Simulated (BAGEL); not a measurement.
# ZnNH3 (SMILES [NH2][ZnH]) at 3 levels

We compute a comparison of 3 runs (HF/6-31G*, HF/def2-SVPD, PBE0/def2-SVP) of ZnNH3. 

Program for the calculation: BAGEL 1.2.2.

## (1) The structure to begin with

ZnNH3: 5 atoms, total charge 0, spin state singlet. As SMILES, `[NH2][ZnH]`. The shape is that of a PBE0-D4/def2-TZVP optimisation.

Bond lengths: N1–Zn2 1.817 Å, N1–H3 1.009 Å, N1–H4 1.009 Å, Zn2–H5 1.523 Å. Angles: N1–Zn2–H5 176.2°, Zn2–N1–H3 119.9°, Zn2–N1–H4 119.9°, H3–N1–H4 108.6°.

## (2) The energy at HF/6-31G(d) (DKH2, density fitting with tzvpp-jkfit, spherical functions) (run 1)

input.json reads:

```json
{ "bagel": [

{
  "title": "molecule",
  "basis": "6-31gs.json",
  "df_basis": "tzvpp-jkfit",
  "angstrom": true,
  "dkh": true,
  "geometry": [
    { "atom": "N", "xyz": [   -0.144000,   -0.833800,   -0.065600 ] },
    { "atom": "Zn", "xyz": [    0.344900,    0.915600,   -0.097400 ] },
    { "atom": "H", "xyz": [   -1.046100,   -1.111100,   -0.422600 ] },
    { "atom": "H", "xyz": [    0.073200,   -1.402700,    0.739000 ] },
    { "atom": "H", "xyz": [    0.822000,    2.358500,   -0.194900 ] }
  ]
},
{ "title": "hf" },
{ "title": "print", "file": "orbitals.molden", "orbitals": true }

]}
```

The basis set 6-31G* is read from a file made from the Basis Set Exchange's data (not shown).

On the command line:

```
$ BAGEL_NUM_THREADS=1 BAGEL input.json > input.out
```

Output:

```text
* using 1 threads per process

  ===============================================================
  ===============================================================

  *** Geometry ***

  { "atom" : "N", "xyz" : [     -0.272121,     -1.575654,     -0.123966 ] },
  { "atom" : "Zn", "xyz" : [      0.651767,      1.730233,     -0.184059 ] },
  { "atom" : "H", "xyz" : [     -1.976842,     -2.099675,     -0.798598 ] },
  { "atom" : "H", "xyz" : [      0.138328,     -2.650719,      1.396508 ] },
  { "atom" : "H", "xyz" : [      1.553355,      4.456919,     -0.368308 ] },

  Number of auxiliary basis functions:      395

  Since a DF basis is specified, we compute 2- and 3-index integrals:
    o Being stored without compression. Storage requirement is 0.009 GB

  Number of basis functions:       54
  Number of electrons      :       40

    * METHOD: MOLECULE                             0.28

  *** RHF ***

  === Nuclear Repulsion ===
    93.4421714769

      * DIIS with orbital gradients will be used.

  === RHF iteration (6-31gs.json) ===
      0      -1846.08696548          0.02816195           0.04
      1      -1846.19030180          0.01935171           0.05
      2      -1846.26712277          0.00148195           0.05
      3      -1846.26806937          0.00028774           0.05
      4      -1846.26810131          0.00016468           0.05
      5      -1846.26810861          0.00003292           0.06
      6      -1846.26810948          0.00000666           0.06
      7      -1846.26810951          0.00000174           0.06
      8      -1846.26810952          0.00000056           0.06
      9      -1846.26810952          0.00000022           0.05
     10      -1846.26810952          0.00000008           0.05
     11      -1846.26810952          0.00000002           0.04
     12      -1846.26810952          0.00000001           0.04
    * SCF iteration converged.

    * Permanent dipole moment:
           (    0.325278,     0.080568,    -0.293326) a.u.

    * METHOD: HF                                   0.97

    * METHOD: PRINT                                0.01

  ===============================================================
```

Run time: 1.6 s. Hardware: 1 thread of Intel Xeon Platinum 8259CL at 2.50GHz (Skylake/Cascade Lake), shared host; peak memory 0.23 GiB.

## (3) The energy at HF/def2-SVPD (density fitting with svp-jkfit) (run 2)

input.json reads:

```json
{ "bagel" : [

{
  "title" : "molecule",
  "basis" : "def2-svpd.json",
  "df_basis" : "svp-jkfit",
  "geometry" : [
    { "atom" : "N", "xyz" : [    -0.27212056,    -1.57565364,    -0.12396603 ] },
    { "atom" : "Zn", "xyz" : [     0.65176654,     1.73023324,    -0.18405932 ] },
    { "atom" : "H", "xyz" : [    -1.97684250,    -2.09967470,    -0.79859826 ] },
    { "atom" : "H", "xyz" : [     0.13832795,    -2.65071884,     1.39650761 ] },
    { "atom" : "H", "xyz" : [     1.55335487,     4.45691906,    -0.36830762 ] }
  ]
},

{
  "title" : "hf",
  "charge" : 0
},

{
  "title" : "print",
  "file" : "orbitals.molden",
  "orbitals" : true
}

]}
```

The basis set def2-SVPD is read from a file made from the Basis Set Exchange's data (not shown).

On the command line:

```
$ BAGEL_NUM_THREADS=1 BAGEL input.json > input.out
```

Output:

```text
* using 1 threads per process

  ===============================================================
  ===============================================================

  *** Geometry ***

  { "atom" : "N", "xyz" : [     -0.272121,     -1.575654,     -0.123966 ] },
  { "atom" : "Zn", "xyz" : [      0.651767,      1.730233,     -0.184059 ] },
  { "atom" : "H", "xyz" : [     -1.976843,     -2.099675,     -0.798598 ] },
  { "atom" : "H", "xyz" : [      0.138328,     -2.650719,      1.396508 ] },
  { "atom" : "H", "xyz" : [      1.553355,      4.456919,     -0.368308 ] },

  Number of auxiliary basis functions:      395

  Since a DF basis is specified, we compute 2- and 3-index integrals:
    o Being stored without compression. Storage requirement is 0.019 GB

  Number of basis functions:       78
  Number of electrons      :       40

    * METHOD: MOLECULE                             0.32

  *** RHF ***

  === Nuclear Repulsion ===
    93.4421715654

      * DIIS with orbital gradients will be used.

  === RHF iteration (def2-svpd.json) ===
      0      -1833.52675117          0.02367427           0.08
      1      -1833.62566807          0.01822329           0.06
      2      -1833.70647545          0.00137152           0.05
      3      -1833.70755095          0.00034991           0.05
      4      -1833.70759968          0.00018014           0.07
      5      -1833.70761371          0.00002557           0.08
      6      -1833.70761421          0.00000620           0.07
      7      -1833.70761424          0.00000181           0.06
      8      -1833.70761425          0.00000089           0.07
      9      -1833.70761425          0.00000034           0.06
     10      -1833.70761425          0.00000013           0.05
     11      -1833.70761425          0.00000007           0.05
     12      -1833.70761425          0.00000001           0.06
     13      -1833.70761425          0.00000000           0.07
    * SCF iteration converged.

    * Permanent dipole moment:
           (    0.261164,     0.031866,    -0.243772) a.u.

    * METHOD: HF                                   1.24

    * METHOD: PRINT                                0.02

  ===============================================================
```

Run time: 1.9 s. Hardware: 1 thread of Intel Xeon Platinum 8259CL at 2.50GHz (Skylake/Cascade Lake), shared host; peak memory 0.23 GiB.

## (4) A single-point energy at PBE0/def2-SVP (density fitting with qzvpp-jkfit) (run 3)

calc.json reads:

```json
{ "bagel": [

{
  "title": "molecule",
  "basis": "svp",
  "df_basis": "qzvpp-jkfit",
  "geometry": [
    { "atom": "N", "xyz": [ -0.27212056, -1.57565364, -0.12396603 ] },
    { "atom": "Zn", "xyz": [  0.65176654,  1.73023324, -0.18405932 ] },
    { "atom": "H", "xyz": [ -1.97684250, -2.09967470, -0.79859826 ] },
    { "atom": "H", "xyz": [  0.13832795, -2.65071884,  1.39650761 ] },
    { "atom": "H", "xyz": [  1.55335487,  4.45691906, -0.36830762 ] }
  ]
},
{ "title": "ks", "xc_func": "pbe0" },
{ "title": "print", "file": "orbitals.molden", "orbitals": true }

]}
```

On the command line:

```
$ BAGEL_NUM_THREADS=1 BAGEL calc.json > calc.out
```

Output:

```text
* using 1 threads per process

  ===============================================================
  ===============================================================

  *** Geometry ***

  { "atom" : "N", "xyz" : [     -0.272121,     -1.575654,     -0.123966 ] },
  { "atom" : "Zn", "xyz" : [      0.651767,      1.730233,     -0.184059 ] },
  { "atom" : "H", "xyz" : [     -1.976843,     -2.099675,     -0.798598 ] },
  { "atom" : "H", "xyz" : [      0.138328,     -2.650719,      1.396508 ] },
  { "atom" : "H", "xyz" : [      1.553355,      4.456919,     -0.368308 ] },

  Number of auxiliary basis functions:      395

  Since a DF basis is specified, we compute 2- and 3-index integrals:
    o Being stored without compression. Storage requirement is 0.011 GB

  Number of basis functions:       60
  Number of electrons      :       40

    * METHOD: MOLECULE                             0.30

  *** Kohn-Sham DFT ***

    * Removing 7061 points whose weight is below 1.00e-10
    * Grid points: 67469

  === Nuclear Repulsion ===
    93.4421715654

       - DIIS with orbital gradients will be used.

  === KS iteration (pbe0 / svp) ===
      0      -1710.76197192          0.09189501           0.33
      1      -1588.55888327          0.25609884           0.29
      2      -1640.94131113          0.16480952           0.20
      3      -1776.96206329          0.24741878           0.16
      4      -1790.47324021          0.14140276           0.21
      5      -1833.90013124          0.07278235           0.20
      6      -1829.00760792          0.12420698           0.24
      7      -1833.69625965          0.07420889           0.26
      8      -1834.15014118          0.06259349           0.27
      9      -1834.79121044          0.04352587           0.28
     10      -1835.31231528          0.00532929           0.27
     11      -1835.31846211          0.00160032           0.27
     12      -1835.31901792          0.00041063           0.27
     13      -1835.31906094          0.00010501           0.31
     14      -1835.31906330          0.00001598           0.26
     15      -1835.31906337          0.00000292           0.27
     16      -1835.31906337          0.00000049           0.27
     17      -1835.31906337          0.00000008           0.28
     18      -1835.31906337          0.00000003           0.36
     19      -1835.31906337          0.00000002           0.25
     20      -1835.31906337          0.00000000           0.28
    * SCF iteration converged.

    * Permanent dipole moment:
           (    0.284704,     0.069883,    -0.256891) a.u.

    * METHOD: KS                                   5.95

    * METHOD: PRINT                                0.02

  ===============================================================
```

Run time: 6.6 s. Hardware: 1 thread of Intel Xeon Platinum 8259CL at 2.50GHz (Skylake/Cascade Lake), shared host; peak memory 0.23 GiB.

## (5) All runs side by side

```
run                                                                    level  integral approximation   energy (Eh)  dipole moment (D)  HOMO energy (eV)  LUMO energy (eV)  wall time
  1  HF/6-31G* (DKH2, density fitting with tzvpp-jkfit, spherical functions)             tzvpp-jkfit  -1846.268110               1.13             -9.83              2.02      1.6 s
  2                            HF/def2-SVPD (density fitting with svp-jkfit)               svp-jkfit  -1833.707614               0.91            -10.09              1.70      1.9 s
  3                         PBE0/def2-SVP (density fitting with qzvpp-jkfit)             qzvpp-jkfit  -1835.319063               0.99             -6.21              0.55      6.6 s
```

## (6) What came out

| quantity | value |
| --- | --- |
| run 3: total energy | -1835.31906 Eh |
| run 3: dipole moment | 0.99 D |
| run 3: HOMO energy | -6.21 eV |
| run 3: LUMO energy | 0.55 eV |
| run 3: HOMO–LUMO gap | 6.76 eV |

**Reading.** The dipole moment runs from 0.91 D (HF/def2-SVPD) to 1.13 D (HF/6-31G*). The two ends differ in basis and treatment of relativity. The HOMO–LUMO gap runs from 6.76 eV (PBE0/def2-SVP) to 11.85 eV (HF/6-31G*). The two ends differ in method and basis and treatment of relativity. Some runs of one species differ in core potentials or relativity; totals across that change don't compare. All runs together took 10 s, the longest 6.6 s.
